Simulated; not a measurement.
# TaSn2: one candidate structure, part 2 of 3

Where does TaSn2 go from the start given, AlB2 type (P6/mmm, No. 191)?

DFT PBE, scalar-relativistic, plane waves, PAW.

## Step 4: Coarse relaxation (candidate A)

input.yaml

```yaml
crystal:
  lattice:
    - [5.0997717499, 0.0, 0.0]
    - [-2.549885875, 4.4165318889, 0.0]
    - [0.0, 0.0, 2.9361734304]
  atoms:
    - { symbol: Ta, position: [0.0, 0.0, 0.0] }
    - { symbol: Sn, position: [0.3333333333, 0.6666666667, 0.5] }
    - { symbol: Sn, position: [0.6666666667, 0.3333333333, 0.5] }
basis:
  ecutwfc: 420
kpoints:
  mp_grid: { grid: [6, 6, 6] }
hamiltonian:
  xc: pbe
scf:
  occupations: { method: gaussian, width: 0.1 }
  lower_state_search: "off"
output:
  forces: true
  stress: true
  eigenvalues: true
relax:
  adjacent_minimum: "off"
  f_tol: 0.04
  max_steps: 70
  cell: { stress_tol: 0.4 }
```

Started as:

```
> dft run input.yaml --threads 1 --pin off --max-ram 2560MiB --backend cpu --events-out ev --progress --plain --runs-dir out
```

The log of the run:

```text
Warning: RAYON_NUM_THREADS=1 ignored (pool sized by the plan → 1); use --threads N
Engine: dft, x86_64-unknown-linux-gnu
Pseudopotentials: kind: paw
Pseudopotential: Ta, paw, valence charge 13, recommended cutoff 420 eV (normal), Ta.paw
Pseudopotential: Sn, paw, valence charge 14, recommended cutoff 420 eV (normal), Sn.paw
Functional definition: PBE
  parameter kappa = 0.804
  parameter beta = 0.06672455060314922
  exchange = pbe_x(kappa = kappa, mu = beta*pi^2/3)
  correlation = pbe_c(beta = beta)
Crystal: 3 atoms, lattice volume = 66.132 Å³
Basis set: ecut = 420 eV, 1287 PW (Γ), exchange–correlation on 72×72×40 points (8 copies of the dense FFT grid, shifted against one another)
Bands: 25, of which v1, the nominal top of the filled ones, is band 21 counted from 1 (20 counted from 0)
Symmetry: 24 space group operations
Space group: P6/mmm (ITA 191), of the structure as read, at distance tolerance 4.0e-5 Å
k-points: 28 of 216
Non-local potential: Ta, projectors of the file, l = 0: 3, l = 1: 2, l = 2: 2, l = 3: 1
Non-local potential: Sn, projectors of the file, l = 0: 2, l = 1: 2, l = 2: 2, l = 3: 2
PAW form: soft (Blöchl's): semilocal exchange-correlation on the pseudo side does not see the compensation charge
PAW one-centre angular grid: Ta, 590 points (default); XC on 64 Gauss nodes
PAW one-centre angular grid: Sn, 590 points (default); XC on 64 Gauss nodes
Initial density: superposition of atomic densities (neutral atoms: chi_scale 0, normalization atom), corrected by the library's trained network
Initial wavefunctions: pseudopotential atomic-orbital guess
Functional: x = pbe(κ = 0.804, μ = 0.2195149727645171), c = pbe(β = 0.06672455060314922)
SCF iter   1: F=—  HF=-21979.276438 eV  |F-HF|=—  |Δ(HF+E_count)|=         —  Δρ=6.63e-3  dr2=2.89e-2  ethr=1.77e-3  ⟨swp⟩=5.9  Hψ=3121  notcnv=0
preconditioner: auto → Kerker (q_TF=auto, 2.519 Å⁻¹)  [metal: Δε(μ)=0.089 eV  Ē_g=16.645 eV  σ=0.100 eV  W_gap=0.44  n_scr=14 (ndim 8)  ℏωp=26.2 eV  f_vac=0.000  D(μ)=1.63/eV (n_scr^D=6)]
SCF iter   2: F=—  HF=-21979.272320 eV  |F-HF|=—  |Δ(HF+E_count)|=   4.12e-3  Δρ=3.92e-3  dr2=9.85e-3  ethr=7.04e-5  ⟨swp⟩=1.2  Hψ=931  notcnv=0
SCF iter   3: F=—  HF=-21979.270168 eV  |F-HF|=—  |Δ(HF+E_count)|=   2.15e-3  Δρ=7.48e-4  dr2=4.61e-4  ethr=2.40e-5  ⟨swp⟩=1.7  Hψ=730  notcnv=0  defer=2
SCF iter   4: F=—  HF=-21979.270110 eV  |F-HF|=—  |Δ(HF+E_count)|=   5.77e-5  Δρ=2.06e-4  dr2=1.40e-5  ethr=1.13e-6  ⟨swp⟩=2.0  Hψ=1217  notcnv=0  defer=2
SCF iter   5: F=—  HF=-21979.270115 eV  |F-HF|=—  |Δ(HF+E_count)|=   5.08e-6  Δρ=2.91e-5  dr2=5.07e-7  ethr=3.42e-8  ⟨swp⟩=2.7  Hψ=1199  notcnv=0  defer=2
SCF iter   6: F=-21979.270115 eV  HF=-21979.270115 eV  |F-HF|=7.86e-9  |Δ(HF+E_count)|=   1.01e-7  Δρ=9.06e-6  dr2=4.48e-8  ethr=2.44e-10  ⟨swp⟩=7.4  Hψ=3431  notcnv=0
SCF 1 converged in 6 iterations: F = -21979.270115 eV  dr2 = 4.48e-8
relax step   1: F+E_penalty+E_count = -21979.27011529 eV  Δ(F+E_penalty+E_count) = +0.000e0 eV  max|allowed force component| = 3.701e-17 eV/Å  Δτ_max = 0.0000 Å  P = +0.029 GPa  Ω = 66.132 Å³  (6 SCF iters, dr2 threshold 1.00e-7 eV, accepted)
Crystal: 3 atoms, lattice volume = 66.317 Å³
Initial density: handed on by an earlier stage of this run
Initial wavefunctions: those handed on with the density
iter 1 solved again at ethr=6.07e-5 eV; its pass at ethr=3.10e-3 eV (dr2=2.49e-2 eV) is discarded
SCF iter   1: F=—  HF=-21979.267603 eV  |F-HF|=—  |Δ(HF+E_count)|=         —  Δρ=5.59e-3  dr2=2.65e-2  ethr=6.07e-5  ⟨swp⟩=1.8  Hψ=4107  notcnv=0
preconditioner: auto → Kerker (q_TF=auto, 2.518 Å⁻¹)  [metal: Δε(μ)=0.071 eV  Ē_g=16.698 eV  σ=0.100 eV  W_gap=0.37  n_scr=14 (ndim 8)  ℏωp=26.2 eV  f_vac=0.000  D(μ)=1.46/eV (n_scr^D=6)]
SCF iter   2: F=—  HF=-21979.261936 eV  |F-HF|=—  |Δ(HF+E_count)|=   5.67e-3  Δρ=3.38e-3  dr2=1.02e-2  ethr=6.07e-5  ⟨swp⟩=1.0  Hψ=701  notcnv=0
SCF iter   3: F=—  HF=-21979.258428 eV  |F-HF|=—  |Δ(HF+E_count)|=   3.51e-3  Δρ=4.79e-4  dr2=9.74e-5  ethr=2.48e-5  ⟨swp⟩=2.1  Hψ=1214  notcnv=0
SCF iter   4: F=—  HF=-21979.258424 eV  |F-HF|=—  |Δ(HF+E_count)|=   4.14e-6  Δρ=9.12e-5  dr2=7.02e-6  ethr=2.37e-7  ⟨swp⟩=2.1  Hψ=1222  notcnv=0
SCF iter   5: F=—  HF=-21979.258423 eV  |F-HF|=—  |Δ(HF+E_count)|=   6.05e-7  Δρ=2.78e-5  dr2=5.17e-7  ethr=1.71e-8  ⟨swp⟩=2.9  Hψ=1266  notcnv=0
SCF iter   6: F=-21979.258423 eV  HF=-21979.258423 eV  |F-HF|=1.36e-8  |Δ(HF+E_count)|=   1.18e-8  Δρ=7.30e-6  dr2=4.21e-8  ethr=7.32e-10  ⟨swp⟩=6.0  Hψ=2766  notcnv=0
SCF 2 converged in 6 iterations: F = -21979.258423 eV  dr2 = 4.21e-8
relax step   2: F+E_penalty+E_count = -21979.25842316 eV  Δ(F+E_penalty+E_count) = +1.169e-2 eV  max|allowed force component| = 1.264e-16 eV/Å  Δτ_max = 0.0000 Å  P = +1.039 GPa  Ω = 66.317 Å³  energy of the carried Pulay correction = -9.572e-5 eV  (6 SCF iters, dr2 threshold 3.00e-7 eV, rejected (line search))
Crystal: 3 atoms, lattice volume = 66.662 Å³
iter 1 solved again at ethr=2.69e-5 eV; its pass at ethr=3.10e-3 eV (dr2=1.10e-2 eV) is discarded
SCF iter   1: F=—  HF=-21979.304293 eV  |F-HF|=—  |Δ(HF+E_count)|=         —  Δρ=3.23e-3  dr2=1.16e-2  ethr=2.69e-5  ⟨swp⟩=2.0  Hψ=3958  notcnv=0
preconditioner: auto → Kerker (q_TF=auto, 2.516 Å⁻¹)  [metal: Δε(μ)=0.092 eV  Ē_g=16.655 eV  σ=0.100 eV  W_gap=0.47  n_scr=14 (ndim 8)  ℏωp=26.1 eV  f_vac=0.000  D(μ)=1.93/eV (n_scr^D=8)]
SCF iter   2: F=—  HF=-21979.302068 eV  |F-HF|=—  |Δ(HF+E_count)|=   2.23e-3  Δρ=2.03e-3  dr2=4.25e-3  ethr=2.69e-5  ⟨swp⟩=1.2  Hψ=710  notcnv=0
SCF iter   3: F=—  HF=-21979.300646 eV  |F-HF|=—  |Δ(HF+E_count)|=   1.42e-3  Δρ=3.24e-4  dr2=7.99e-5  ethr=1.04e-5  ⟨swp⟩=2.1  Hψ=1208  notcnv=0
SCF iter   4: F=—  HF=-21979.300636 eV  |F-HF|=—  |Δ(HF+E_count)|=   9.73e-6  Δρ=1.17e-4  dr2=6.64e-6  ethr=1.95e-7  ⟨swp⟩=2.1  Hψ=873  notcnv=0
SCF iter   5: F=—  HF=-21979.300631 eV  |F-HF|=—  |Δ(HF+E_count)|=   4.78e-6  Δρ=1.95e-5  dr2=2.72e-7  ethr=1.62e-8  ⟨swp⟩=2.5  Hψ=1125  notcnv=0
SCF iter   6: F=—  HF=-21979.300629 eV  |F-HF|=—  |Δ(HF+E_count)|=   1.85e-6  Δρ=6.01e-6  dr2=2.88e-8  ethr=6.62e-10  ⟨swp⟩=2.0  Hψ=1136  notcnv=0
SCF iter   7: F=-21979.300629 eV  HF=-21979.300629 eV  |F-HF|=2.40e-10  |Δ(HF+E_count)|=   7.60e-9  Δρ=1.36e-6  dr2=1.34e-9  ethr=4.68e-12  ⟨swp⟩=3.4  Hψ=3163  notcnv=0
SCF 3 converged in 7 iterations: F = -21979.300629 eV  dr2 = 1.34e-9
relax step   3: F+E_penalty+E_count = -21979.30062917 eV  Δ(F+E_penalty+E_count) = -3.051e-2 eV  max|allowed force component| = 5.860e-17 eV/Å  Δτ_max = 0.0000 Å  P = -0.340 GPa  Ω = 66.662 Å³  energy of the carried Pulay correction = -1.922e-4 eV  (7 SCF iters, accepted)
Crystal: 3 atoms, lattice volume = 66.369 Å³
iter 1 solved again at ethr=9.42e-7 eV; its pass at ethr=3.10e-3 eV (dr2=3.86e-4 eV) is discarded
SCF iter   1: F=—  HF=-21979.301320 eV  |F-HF|=—  |Δ(HF+E_count)|=         —  Δρ=4.53e-4  dr2=4.62e-4  ethr=9.42e-7  ⟨swp⟩=2.0  Hψ=3653  notcnv=0
preconditioner: auto → Kerker (q_TF=auto, 2.518 Å⁻¹)  [metal: Δε(μ)=0.096 eV  Ē_g=16.642 eV  σ=0.100 eV  W_gap=0.49  n_scr=14 (ndim 8)  ℏωp=26.2 eV  f_vac=0.000  D(μ)=1.98/eV (n_scr^D=8)]
SCF iter   2: F=—  HF=-21979.301248 eV  |F-HF|=—  |Δ(HF+E_count)|=   7.18e-5  Δρ=2.32e-4  dr2=9.03e-5  ethr=9.42e-7  ⟨swp⟩=2.0  Hψ=763  notcnv=0
SCF iter   3: F=—  HF=-21979.301231 eV  |F-HF|=—  |Δ(HF+E_count)|=   1.78e-5  Δρ=7.78e-5  dr2=7.88e-6  ethr=2.20e-7  ⟨swp⟩=2.0  Hψ=769  notcnv=0
SCF iter   4: F=-21979.301228 eV  HF=-21979.301228 eV  |F-HF|=1.34e-7  |Δ(HF+E_count)|=   2.37e-6  Δρ=1.67e-5  dr2=2.06e-7  ethr=7.32e-10  ⟨swp⟩=5.2  Hψ=3410  notcnv=0
SCF 4 converged in 4 iterations: F = -21979.301228 eV  dr2 = 2.06e-7
relax step   4: F+E_penalty+E_count = -21979.30122800 eV  Δ(F+E_penalty+E_count) = -5.988e-4 eV  max|allowed force component| = 3.855e-17 eV/Å  Δτ_max = 0.0000 Å  P = +0.145 GPa  Ω = 66.369 Å³  energy of the carried Pulay correction = -9.584e-5 eV  (4 SCF iters, dr2 threshold 3.00e-7 eV, accepted)
Initial wavefunctions: pseudopotential atomic-orbital guess (no wavefunctions were taken with the density)
iter 1 solved again at ethr=3.98e-8 eV; its pass at ethr=3.10e-3 eV (dr2=1.63e-5 eV) is discarded
SCF iter   1: F=—  HF=-21979.301323 eV  |F-HF|=—  |Δ(HF+E_count)|=         —  Δρ=1.31e-4  dr2=5.06e-7  ethr=3.98e-8  ⟨swp⟩=3.4  Hψ=5216  notcnv=0
preconditioner: auto → none  [insulator: Δε(μ)=0.099 eV  Ē_g=16.652 eV  σ=0.100 eV  W_gap=0.50  n_scr=14 (ndim 8)  ℏωp=26.2 eV  f_vac=0.000  D(μ)=1.96/eV (n_scr^D=8)  ε∞_Penn≈3.5]
SCF iter   2: F=—  HF=-21979.301356 eV  |F-HF|=—  |Δ(HF+E_count)|=   3.26e-5  Δρ=6.55e-5  dr2=1.00e-7  ethr=1.23e-9  ⟨swp⟩=2.2  Hψ=1047  notcnv=0
SCF iter   3: F=—  HF=-21979.301365 eV  |F-HF|=—  |Δ(HF+E_count)|=   8.92e-6  Δρ=6.83e-6  dr2=4.02e-9  ethr=2.44e-10  ⟨swp⟩=1.6  Hψ=917  notcnv=0
iter 4 did not close the SCF: its close was put off for the readings that it lacked (scf_convergence_deferred on its scf_iter line)
SCF iter   4: F=-21979.301365 eV  HF=-21979.301365 eV  |F-HF|=1.04e-9  |Δ(HF+E_count)|=   9.07e-8  Δρ=7.76e-7  dr2=8.41e-11  ethr=9.79e-12  ⟨swp⟩=2.0  Hψ=1167  notcnv=0
iter 5 did not close the SCF: its close was put off for the readings that it lacked (scf_convergence_deferred on its scf_iter line)
SCF iter   5: F=-21979.301365 eV  HF=-21979.301365 eV  |F-HF|=2.91e-11  |Δ(HF+E_count)|=   1.04e-9  Δρ=1.57e-7  dr2=3.77e-12  ethr=1.00e-12  ⟨swp⟩=1.0  Hψ=701  notcnv=0
SCF iter   6: F=-21979.301365 eV  HF=-21979.301365 eV  |F-HF|=0.00e0  |Δ(HF+E_count)|=  2.55e-11  Δρ=2.07e-8  dr2=1.27e-13  ethr=1.00e-12  ⟨swp⟩=2.1  Hψ=1672  notcnv=0
SCF 5 converged in 6 iterations: F = -21979.301365 eV  dr2 = 1.27e-13
relax step   5: F+E_penalty+E_count = -21979.30136467 eV  Δ(F+E_penalty+E_count) = -1.367e-4 eV  max|allowed force component| = 4.318e-17 eV/Å  Δτ_max = 0.0000 Å  P = +0.146 GPa  Ω = 66.369 Å³  stress off target by 1.60e-1 GPa  SCF on the basis re-selected at this cell (its energy is not comparable with the rows above)  (6 SCF iters)
basis re-selected at this cell: Δ(F+E_penalty+E_count) = -1.367e-4 eV, ΔP = +0.001 GPa vs the last step (what re-selecting the basis moved, of the pressure what is left beyond the Pulay correction that the steps carried, after the strain that the cell walked since its last selection, with what the two solves' SCF thresholds leave and, on support functions, any second-order correction that the steps lacked; it is no measure of the basis error at this ecutwfc). This SCF's stress stands 1.60e-1 GPa from its target on what of the cell is left free (relax.cell.stress_tol is 4.00e-1 GPa) and its largest allowed force component is 4.32e-17 eV/Å (relax.f_tol is 4.00e-2 eV/Å): within both
SCF converged after 6 iterations
Free energy (F): -21979.301365 eV
Harris-Foulkes:  -21979.301365 eV  (|F-HF|=0.00e0)
Internal energy: -21979.291545 eV  (E = F + TS)
E sigma→0 (E₀):  -21979.296455 eV
Entropy (-TS):   -0.009820 eV (-3.273 meV/atom)
Fermi energy:    14.764711 eV
--- Per-component energies (eV) ---
  E_band       = -231.557580
  E_kinetic    = 738.930697
  E_local      = -2044.707071  (includes V_loc(G=0)·N_el)
  E_nonlocal   = -49.867976
  E_hartree    = 1173.159339
  E_xc         = -982.865696
  E_vxc        = -395.582057  (∫ρ·V_xc dr)
  E_paw        = -16671.267296  (= ΣΔE_a)
  E_vpaw       = -826.649993  (= ΣTr[D̂ρ^β])
  E_aug_tail   = 0.000156  (compensation charges beyond the density's cutoff)
  E_ewald      = -4142.673699
  E_smearing   = -0.009820  (= −TS)
  E_closure    = -0.000000  (closes the sum)
  Σ components = -21979.301365   (vs F -21979.301365, Δ=0.00e0)
--- Forces (eV/Å), atoms counted from 1 ---
  atom   1  Ta    -0.00000000     0.00000000     0.00000000
  atom   2  Sn    -0.00000000     0.00000000     0.00000000
  atom   3  Sn     0.00000000    -0.00000000    -0.00000000
  max |Σ_I F_I| component: 3.70e-17 eV/Å
--- Stress (GPa, compression-positive) ---
        0.159612       0.000000       0.000000
        0.000000       0.159612      -0.000000
        0.000000      -0.000000       0.120176
  P = ⅓ Tr σ = 0.1465 GPa (1.465 kbar)
--- Band table (eV; the first three rows and the last of 28) ---
  k-point 0: bands = ["-53.8353", "-20.3568", "-20.3568", "-19.8236", "-7.3558", "-7.2064", "-6.9998", "-6.9998", "-6.8732", "-6.8732", "-6.8695", "-6.8695", "-6.7854", "-6.7854", "2.8132", "8.7602", "10.1396", "10.1396", "11.5199", "13.7049", "13.7049", "16.7019", "17.4697", "17.4697", "17.7517"]
  k-point 1: bands = ["-53.8240", "-20.3366", "-20.3366", "-20.0134", "-7.2217", "-7.0586", "-6.9941", "-6.9941", "-6.9298", "-6.9298", "-6.8694", "-6.8694", "-6.8333", "-6.8333", "3.3648", "9.2487", "10.6812", "10.6812", "12.6507", "13.4285", "13.4285", "16.0667", "17.4659", "17.4659", "17.6268"]
  k-point 2: bands = ["-53.8013", "-20.3780", "-20.2959", "-20.2959", "-7.0524", "-7.0524", "-6.9779", "-6.9779", "-6.9520", "-6.9333", "-6.9333", "-6.8560", "-6.8560", "-6.7568", "5.0126", "10.7904", "11.6949", "12.2120", "12.2120", "12.6767", "12.6767", "16.4237", "16.6546", "16.6546", "17.5564"]
  k-point 27: bands = ["-53.7899", "-20.5530", "-20.2760", "-20.2760", "-7.1296", "-7.0826", "-7.0456", "-7.0456", "-6.9645", "-6.9545", "-6.9545", "-6.7284", "-6.6635", "-6.6635", "8.4690", "8.4690", "10.6399", "10.6399", "12.2033", "13.7397", "14.3397", "14.3397", "15.8120", "15.8120", "19.7163"]
--- Relaxed structure (4 steps of the walk, 3 accepted, 1 SCFs on fresh bases) ---
  F+E_penalty+E_count = -21979.30136467 eV   max|allowed force component| = 4.318e-17 eV/Å   (the final SCF, on the basis selected at the relaxed cell)
  cell:  # Å, volume = 66.3691 Å³
    - [5.162155330560369, 2.9220679642663793e-11, 0.0]
    - [-2.58107766530549, 4.470557654531925, 0.0]
    - [0.0, 0.0, 2.8758976076731875]
  atoms:
    - { symbol: Ta, position: [5.245142001867563e-37, -3.428355277786365e-48, 0.0] }
    - { symbol: Sn, position: [0.33333333333333337, 0.6666666666666666, 0.5] }
    - { symbol: Sn, position: [0.6666666666666667, 0.3333333333333333, 0.5] }
```

Wall time 14 s (1 thread of Intel Xeon Platinum 8488C (Sapphire Rapids), shared host); peak memory 0.41 GiB.

Relaxation path:

```csv
step,E - E(step 1) (eV/cell),largest force component (eV/Å),pressure (GPa),volume (Å³)
1,0.0000,0.0000,0.03,66.13
2,0.0117,0.0000,1.04,66.32
3,-0.0305,0.0000,-0.34,66.66
4,-0.0311,0.0000,0.15,66.37
5,-0.0312,0.0000,0.15,66.37
```

Step 1 is the start. Step 5 repeats the geometry before it on a plane-wave basis chosen anew for that cell, so its energy need not be comparable with the rows above. Step 2 was tried and not accepted.

|  | before | after | change |
| --- | --- | --- | --- |
| a (Å) | 5.100 | 5.162 | +1.2 % |
| b (Å) | 5.100 | 5.162 | +1.2 % |
| c (Å) | 2.936 | 2.876 | -2.1 % |
| volume (Å³/atom) | 22.04 | 22.12 | +0.4 % |
| shortest distance (Å) | 2.936 | 2.876 | -2.1 % |
| space group (0.01 Å) | P6/mmm | P6/mmm | same |

The run keeps the 24 symmetry operations of the start, so it could not have lowered the symmetry.

## Step 5: Relaxing cell and atoms (candidate A)

input.yaml

```yaml
crystal:
  lattice:
    - [5.1621553306, 0.0, 0.0]
    - [-2.5810776653, 4.4705576545, 0.0]
    - [0.0, 0.0, 2.8758976077]
  atoms:
    - { symbol: Ta, position: [0.0, 0.0, 0.0] }
    - { symbol: Sn, position: [0.3333333333, 0.6666666667, 0.5] }
    - { symbol: Sn, position: [0.6666666667, 0.3333333333, 0.5] }
basis:
  ecutwfc: 420
kpoints:
  mp_grid: { grid: [12, 12, 16] }
hamiltonian:
  xc: pbe
scf:
  occupations: { method: gaussian, width: 0.1 }
output:
  forces: true
  stress: true
  eigenvalues: true
  write_density: true
  write_potential: true
  elf: true
  volumetric_format: npy
relax:
  adjacent_minimum: "off"
  f_tol: 0.01
  max_steps: 80
  cell: { stress_tol: 0.05 }
```

Started as:

```
> dft run input.yaml --threads 1 --pin off --max-ram 2560MiB --backend cpu --events-out ev --progress --plain --runs-dir out
```

The log of the run, cut to the lines that bear on the results:

```text
Warning: RAYON_NUM_THREADS=1 ignored (pool sized by the plan → 1); use --threads N
[...]
[... 4 set-up lines as earlier in the session ...]
[...]
Crystal: 3 atoms, lattice volume = 66.369 Å³
[...]
  F+E_penalty+E_count = -21979.24693111 eV   max|allowed force component| = 1.264e-16 eV/Å   (the final SCF, on the basis selected at the relaxed cell)
  cell:  # Å, volume = 66.4439 Å³
    - [5.136124904817465, 0.0, 0.0]
    - [-2.5680624524087325, 4.448014644581856, 0.0]
    - [0.0, 0.0, 2.908395227034004]
  atoms:
    - { symbol: Ta, position: [-1.3230927228747292e-34, 6.701381026950076e-35, 0.0] }
    - { symbol: Sn, position: [0.3333333333333333, 0.6666666666666666, 0.49999999999999994] }
    - { symbol: Sn, position: [0.6666666666666666, 0.3333333333333333, 0.49999999999999994] }
```

Wall time 59 s (1 thread of Intel Xeon Platinum 8488C (Sapphire Rapids), shared host); peak memory 0.56 GiB.

The steps of the relaxation:

```csv
step,energy from step 1 (eV/cell),largest force component (eV/Å),pressure (GPa),volume (Å³)
1,0.0000,0.0000,0.43,66.37
2,0.0017,0.0000,-0.56,66.68
3,-0.0088,0.0000,-0.06,66.49
4,-0.0088,0.0000,0.01,66.44
5,-0.0088,0.0000,0.01,66.44
```

Step 1 is the start. Step 5 repeats the geometry before it on a plane-wave basis chosen anew for that cell, so its energy need not be comparable with the rows above. Step 2 was tried and not accepted.

|  | before | after | change |
| --- | --- | --- | --- |
| a (Å) | 5.162 | 5.136 | -0.5 % |
| b (Å) | 5.162 | 5.136 | -0.5 % |
| c (Å) | 2.876 | 2.908 | +1.1 % |
| volume (Å³/atom) | 22.12 | 22.15 | +0.1 % |
| shortest distance (Å) | 2.876 | 2.908 | +1.1 % |
| space group (0.01 Å) | P6/mmm | P6/mmm | same |

Forces and stress were held to the start's 24 operations: a distortion of lower symmetry was not tested.

Density in a lattice plane of the grid's cell (edges 5.14 and 5.14 Å, at 0.500 of the third edge), which holds Sn.

Ten even steps from ' ' (0.16 e/Å³) to '@' (14.53 e/Å³):
```
                                                
                                                
                                                
                ..::::..                        
            ..::==++==::                        
          ..--**@@%%++::                        
          ::++%%@@##--..                        
        ..::++****--..                          
          ..::--::..                            
                                                
                              ..::--::..        
                            ..--****++::..      
                          ..--##@@%%++::        
                          ::++%%@@**--..        
                          ::==++==::..          
                          ..::::..              
                                                
                                                
                                                
                                                
```
Columns run along the first of these edges and rows up along the second, over one cell in 24 and 20 even steps from the bottom left corner. Atoms in the plane (fractional): Sn at (0.33, 0.67), Sn at (0.67, 0.33).

ELF in the same plane.

Ten even steps from '0' (0.00) to '9' (0.49):
```
998888887766667888888899
888899876666667899888899
888999766666667899888888
889987654334566899888888
889876421002566898888888
888764200002567888899998
776653000014667788999998
766652000146667777777777
666653223466666666666666
666665556666666665556666
666666666666666432235666
777777777776664100025666
789999988776641000035667
889999888876520000246788
888888889866520012467898
888888899866543345678998
888888899876666666799988
899888899876666667899888
999888888876666778888889
999888888766666788888899
```
Columns run along the first of these edges and rows up along the second, over one cell in 24 and 20 even steps from the bottom left corner. Atoms in the plane (fractional): Sn at (0.33, 0.67), Sn at (0.67, 0.33).

Both are smooth fields of the valence electrons: close to the nuclei they are not physical.

The highest ELF values outside the cores: 0.49 on the Ta–Ta line, 1.4 Å from Ta; 0.48 beside Sn, off the lines to its neighbours, 1.6 Å from Sn.

## Step 6: Stability test: the unmoved cell on a coarse mesh (candidate A)

input.yaml

```yaml
crystal:
  lattice:
    - [0.0, 0.0, 2.908395227]
    - [5.1361249048, 0.0, 0.0]
    - [0.0, 8.8960292892, 0.0]
  atoms:
    - { symbol: Ta, position: [0.0, 1.0, 0.0] }
    - { symbol: Ta, position: [0.0, 0.5, 0.5] }
    - { symbol: Sn, position: [0.5, 0.0, 0.3333333333] }
    - { symbol: Sn, position: [0.5, 0.5, 0.8333333333] }
    - { symbol: Sn, position: [0.5, 0.5, 0.1666666667] }
    - { symbol: Sn, position: [0.5, 0.0, 0.6666666667] }
basis:
  ecutwfc: 420
kpoints:
  mp_grid: { grid: [8, 6, 4] }
hamiltonian:
  xc: pbe
scf:
  occupations: { method: gaussian, width: 0.1 }
output:
  forces: true
  stress: true
  eigenvalues: true
```

Started as:

```
> dft run input.yaml --threads 1 --pin off --max-ram 2560MiB --backend cpu --events-out ev --progress --plain --runs-dir out
```

The log of the run, cut to the lines that bear on the results:

```text
Warning: RAYON_NUM_THREADS=1 ignored (pool sized by the plan → 1); use --threads N
[...]
[... 4 set-up lines as earlier in the session ...]
[...]
Crystal: 6 atoms, lattice volume = 132.888 Å³
[...]
  atom   3  Sn     0.00000000    -0.01819606    -0.00000000
  atom   4  Sn     0.00000000    -0.01819606    -0.00000000
  atom   5  Sn    -0.00000000     0.01819606     0.00000000
  atom   6  Sn    -0.00000000     0.01819606     0.00000000
[...]
--- Stress (GPa, compression-positive) ---
       -0.268131       0.000000      -0.000000
        0.000000      -0.491240      -0.000000
       -0.000000      -0.000000       0.957739
  P = ⅓ Tr σ = 0.0661 GPa (0.661 kbar)
--- Band table (eV; the first three rows and the last of 60) ---
[...]
```

Wall time 15 s (1 thread of Intel Xeon Platinum 8488C (Sapphire Rapids), shared host); peak memory 0.6 GiB.

The cell is 2 times the relaxed one, so that distortions of longer period can show.

(Continued in part 3 of 3.)
